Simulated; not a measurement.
# Sr3Ti2O7: the cost of one run

Program: an electronic-structure code. Level of theory: DFT, PBE, plane-wave PAW, default files, scalar-relativistic, frozen cores, as far as a step names no other. These are calculated values, not measurements.

1 further run of the same task is left out (it didn't finish).

## 1. The starting structure

Symmetry: I4/mmm, No. 139, tetragonal system. The conventional cell has a = 3.899 Å, b = 3.899 Å, c = 20.400 Å, α = 90.00°, β = 90.00°, γ = 90.00°. Around Sr (site symmetry 4/mmm) lie 12 O at 2.75 to 2.76 Å. Around Sr (site symmetry 4mm) lie 9 O at 2.55 to 2.76 Å. Ti (site symmetry 4mm) has 6 O at 1.94 to 1.95 Å as nearest neighbours. O (site symmetry 4/mmm) has 2 Ti at 1.94 Å and 4 Sr at 2.76 Å as nearest neighbours. O (site symmetry 4mm) has 1 Ti at 1.94 Å and 5 Sr at 2.55 to 2.76 Å as nearest neighbours. Around O (site symmetry 2mm) lie 2 Ti at 1.95 Å and 4 Sr at 2.68 to 2.75 Å.

As a file:

```
CELL_PARAMETERS angstrom
-1.94950 1.94950 10.20000
1.94950 -1.94950 10.20000
1.94950 1.94950 -10.20000
ATOMIC_POSITIONS crystal
Sr 0.50000 0.50000 0.00000
Sr 0.31500 0.31500 0.00000
Sr 0.68500 0.68500 0.00000
Ti 0.09500 0.09500 0.00000
Ti 0.90500 0.90500 0.00000
O 0.00000 0.00000 0.00000
O 0.19000 0.19000 0.00000
O 0.81000 0.81000 0.00000
O 0.59500 0.09500 0.50000
O 0.09500 0.59500 0.50000
O 0.40500 0.90500 0.50000
O 0.90500 0.40500 0.50000
```

The earlier run gave: gap on the mesh 2.07 eV, largest force 1.063 eV/Å, pressure 4.4 GPa.

Like atoms gathered into sites:

```tsv
site	atoms	first shell	V_zz (10²¹ V/m²)	η	C_Q (MHz)
Sr1	1	12 O at 2.75–2.76 Å	0.45	0.00	3.34 (⁸⁷Sr)
Sr2	2, 3	9 O at 2.55–2.76 Å	-3.03	0.00	-22.4 (⁸⁷Sr)
Ti	4, 5	6 O at 1.94–1.95 Å	-1.78	0.00	-10.6 (⁴⁹Ti)
O6	6	2 Ti at 1.94 Å, angle 180°; also 4 Sr at 2.76 Å	0.58	0.00	-0.360 (¹⁷O)
O7	7, 8	1 Ti at 1.94 Å; also 5 Sr at 2.55–2.76 Å	-0.57	0.00	0.352 (¹⁷O)
O9	9, 10, 11, 12	2 Ti at 1.95 Å, angle 180°; also 4 Sr at 2.68–2.75 Å	1.22	0.82	-0.754 (¹⁷O)
```

V_zz is the principal component of the electric field gradient with the largest magnitude, η = (V_xx − V_yy)/V_zz and C_Q = eQV_zz/h. Quadrupole moments are those of Pyykkö's year-2017 table.

## 2. Z stretched by +3 %, ions relaxed

Input file input.yaml:

```yaml
crystal:
  lattice:
    - [-1.9495, 1.9495, 10.506]
    - [1.9495, -1.9495, 10.506]
    - [1.9495, 1.9495, -10.506]
  atoms:
    - { symbol: Sr, position: [0.5, 0.5, 0.0] }
    - { symbol: Sr, position: [0.3152994525, 0.3152994525, 0.0] }
    - { symbol: Sr, position: [0.6847005475, 0.6847005475, 0.0] }
    - { symbol: Ti, position: [0.097849926, 0.097849926, 0.0] }
    - { symbol: Ti, position: [0.902150074, 0.902150074, 0.0] }
    - { symbol: O, position: [0.0, 0.0, 0.0] }
    - { symbol: O, position: [0.1941799059, 0.1941799059, 0.0] }
    - { symbol: O, position: [0.8058200941, 0.8058200941, 0.0] }
    - { symbol: O, position: [0.5963329827, 0.0963329827, 0.5] }
    - { symbol: O, position: [0.0963329827, 0.5963329827, 0.5] }
    - { symbol: O, position: [0.4036670173, 0.9036670173, 0.5] }
    - { symbol: O, position: [0.9036670173, 0.4036670173, 0.5] }
kpoints:
  mp_grid: { grid: [11, 11, 11] }
scf:
  occupations: { method: fermi_dirac, width: 0.02 }
hamiltonian:
  xc: pbe
  pseudopotentials: { kind: paw, frozen_core: stored }
output:
  forces: true
  stress: true
  populations: true
  efg: { quadrupole_moments_barn: { Sr: 0.305, Ti: 0.247, O: -0.02558 } }
relax:
  f_tol: 0.02
  max_steps: 60
```

Command:

```sh
$ dft run input.yaml --threads 4 --pin off --max-ram 8192MiB --backend cpu --events-out ev --progress --plain --runs-dir out
```

**Question.** How long does this run take on 4 threads of Intel Xeon Platinum 8259CL at 2.50GHz (Skylake/Cascade Lake), shared host, and how much memory does it need?

About 1.8 min, with a peak of 1.4 GiB.
